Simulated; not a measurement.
# USVWN5/def2-SVPD (core potential) run of InCl2O (SMILES [O][In]([Cl])[Cl])

Aim: the electronic atomisation energy of InCl2O at USVWN5/def2-SVPD (core potential), from 4 runs. 

The calculation is run with an electronic-structure code.

25 further runs of the same task are left out: 1 that didn't finish, 24 set aside as unsound or not needed. Runs told in other sessions of the task aren't counted.

### Step 1. Starting point

The species is InCl2O (4 atoms), meant as a doublet with charge 0. As SMILES, `[O][In]([Cl])[Cl]`. The shape is that of a PBE0-D4/def2-TZVP optimisation.

Bond lengths: O1–In2 1.989 Å, In2–Cl3 2.293 Å, In2–Cl4 2.293 Å. Angles: O1–In2–Cl3 119.2°, O1–In2–Cl4 119.2°, Cl3–In2–Cl4 121.6°.

### Step 2. The energy at USVWN5/def2-SVPD (core potential)

File run.yaml:

```yaml
crystal:
  periodic: [false, false, false]
  atoms:
    - {symbol: O, position_ang: [0.606300, 1.014000, 1.667600]}
    - {symbol: In, position_ang: [0.031700, 0.016000, 0.045400]}
    - {symbol: Cl, position_ang: [0.741600, -2.145000, -0.248200]}
    - {symbol: Cl, position_ang: [-1.324100, 1.054700, -1.485200]}
basis:
  gaussian:
    orbitals: def2-SVPD
magnetization:
  spin_polarized: true
  initial_magnetization: 1
hamiltonian:
  xc: {name: SVWN5}
accuracy: high
output:
  orbitals: {seedname: orbitals}
```

Started as:

```bash
$ dft run run.yaml --threads 1 --pin off --max-ram 2610MiB --events-out events.jsonl --progress --plain --runs-dir runs
```

The log of the run:

```text
Warning: RAYON_NUM_THREADS=1 ignored (pool sized by the plan → 1); use --threads N
Functional definition: SVWN5
  name "SVWN5"
  exchange = slater_x
  correlation = vwn5_c
2170 factors; integrals over basis functions are off by at most 3.0e-9 eV
mean field evaluation 1: about -32134.0719 eV, gradient 5.9e1 eV
mean field evaluation 2: about -31854.6918 eV, gradient 1.5e2 eV
mean field evaluation 4: about -32152.7106 eV, gradient 1.3e1 eV
mean field evaluation 8: about -32153.7316 eV, gradient 8.4e-2 eV
mean field evaluation 16: about -32153.7289 eV, gradient 8.4e-5 eV
mean field evaluation 32: about -32145.0621 eV, gradient 3.2e1 eV
mean field evaluation 64: about -32153.5603 eV, gradient 5.1e0 eV
mean field -32153.72886182 eV, -1181.6277410915 hartree, gradient 4.2e-8 eV, S^2 0.757731; 8 other end points of the search recorded, 0 dependent functions left out
reference -32153.72886525 eV, -1181.6277412179 hartree; 32, 31 occupied and 77, 78 virtual orbitals, 2170 factors
Total energy: -32153.72886525 eV, -1181.6277412179 hartree
```

Run time: 20 s. Hardware: 1 thread of Arm Neoverse V1, shared host; peak memory 0.38 GiB.

### Step 3. The Cl atom, same level

File job.yaml:

```yaml
crystal:
  periodic: [false, false, false]
  atoms:
    - {symbol: Cl, position_ang: [0.000000, 0.000000, 0.000000]}
basis:
  gaussian: {orbitals: def2-SVPD}
hamiltonian: {xc: {name: SVWN5}}
magnetization: {spin_polarized: true, initial_magnetization: 1}
accuracy: high
```

Run the same way, it converges to -458.49698 Eh (log not shown).

### Step 4. The In atom

File job.yaml:

```yaml
crystal:
  periodic: [false, false, false]
  atoms:
    - {symbol: In, position_ang: [0.000000, 0.000000, 0.000000]}
basis:
  gaussian: {orbitals: def2-SVPD}
accuracy: high
magnetization: {spin_polarized: true, initial_magnetization: 1}
hamiltonian: {xc: {name: SVWN5}}
```

Run the same way, it converges to -189.79029 Eh (log not shown).

### Step 5. The O atom

File input.yaml:

```yaml
crystal:
  periodic: [false, false, false]
  atoms:
    - symbol: O
      position_ang: [0.000000, 0.000000, 0.000000]
basis:
  gaussian:
    orbitals: def2-SVPD
accuracy: high
hamiltonian:
  xc: {name: SVWN5}
magnetization:
  spin_polarized: true
  initial_magnetization: 2
```

Started as:

```bash
$ dft run input.yaml --threads 1 --pin off --max-ram 2610MiB --events-out events.jsonl --progress --plain --runs-dir runs
```

The log of the run:

```text
Warning: RAYON_NUM_THREADS=1 ignored (pool sized by the plan → 1); use --threads N
[... 4 set-up lines as earlier in the session ...]
191 factors; integrals over basis functions are off by at most 1.9e-9 eV
mean field evaluation 1: about -2025.3618 eV, gradient 7.6e0 eV
mean field evaluation 2: about -2025.3140 eV, gradient 8.3e0 eV
mean field evaluation 4: about -2025.5909 eV, gradient 5.5e-3 eV
mean field evaluation 8: about -2025.5908 eV, gradient 1.0e-5 eV
mean field evaluation 16: about -2025.5908 eV, gradient 2.2e-4 eV
mean field evaluation 32: about -2025.5908 eV, gradient 6.8e-8 eV
mean field -2025.59078587 eV, -74.4390883861 hartree, gradient 6.8e-8 eV, S^2 2.003911; 2 other end points of the search recorded, 0 dependent functions left out
reference -2025.59078821 eV, -74.4390884720 hartree; 5, 3 occupied and 18, 20 virtual orbitals, 191 factors
Total energy: -2025.59078821 eV, -74.4390884720 hartree
```

Run time: 0.4 s. Hardware: 1 thread of Arm Neoverse V1, shared host.

### Step 6. Summary of results

Level: USVWN5/def2-SVPD (core potential).

| quantity | value |
| --- | --- |
| molecule: total energy | -1181.62774 Eh |
| molecule: HOMO energy (highest over α and β) | -7.72 eV |
| molecule: LUMO energy (lowest over α and β) | -7.45 eV |
| molecule: ⟨S²⟩ | 0.758 |
| Cl atom: total energy | -458.49698 Eh |
| Cl atom: ⟨S²⟩ | 0.751 |
| In atom: total energy | -189.79029 Eh |
| In atom: ⟨S²⟩ | 0.751 |
| O atom: total energy | -74.43909 Eh |
| O atom: ⟨S²⟩ | 2.004 |
| electronic atomisation energy | 11.004 eV |

**Reading.** Taking the molecule apart into free atoms costs 11.00 eV (1062 kJ/mol), before zero-point energy and without spin-orbit coupling.
